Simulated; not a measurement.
# MnSe: the cost of one run

Program: an electronic-structure code. Level of theory: DFT, PBE, PAW with the program's default frozen-core files, scalar-relativistic. These are calculated values, not measurements.

### 1 Starting point

It takes space group P6_3/mmc (No. 194, hexagonal). The conventional cell has a = 3.859 Å, b = 3.859 Å, c = 5.972 Å, α = 90.00°, β = 90.00°, γ = 120.00°. Around Mn (site symmetry -3m) lie 6 Se at 2.68 Å and 2 Mn at 2.99 Å. Se (site symmetry -6m2) is surrounded by 6 Mn at 2.68 Å.

As a file:

```xyz
4
Lattice="3.8594 0.0000 0.0000 -1.9297 3.3423 0.0000 0.0000 0.0000 5.9724" Properties=species:S:1:pos:R:3 pbc="T T T"
Mn    0.0000    0.0000    0.0000
Mn    0.0000    0.0000    2.9862
Se    1.9297    1.1141    1.4931
Se    0.0000    2.2282    4.4793
```

Atoms are numbered in the order of the input: Mn1, Mn2, Se3, Se4.

### 2 Free moments from the typed start, PAW

input.yaml

```yaml
crystal:
  lattice:
    - [3.8593697997, 0.0, 0.0]
    - [-1.9296848998, 3.3423122891, 0.0]
    - [0.0, 0.0, 5.972411]
  atoms:
    - { symbol: Mn, position: [0.0, 0.0, 0.0], spin: 4.0 }
    - { symbol: Mn, position: [0.0, 0.0, 0.5], spin: 4.0 }
    - { symbol: Se, position: [0.6666666667, 0.3333333333, 0.25] }
    - { symbol: Se, position: [0.3333333333, 0.6666666667, 0.75] }
magnetization:
  spin_polarized: true
kpoints:
  mp_grid: { grid: [12, 12, 5] }
scf:
  occupations: { method: fermi_dirac, width: 0.05 }
  lower_state_search: "off"
hamiltonian:
  xc: pbe
  pseudopotentials: { kind: paw }
output:
  forces: true
  stress: true
  eigenvalues: true
```

Launch:

```console
$ dft run input.yaml --threads 2 --pin off --max-ram 6144MiB --backend cpu --events-out ev --progress --plain --runs-dir out
```

What time and memory should one allow on 2 threads of AMD EPYC 9R45 (Zen 5), shared host?

About 3.6 s, with a peak of 0.6 GiB.
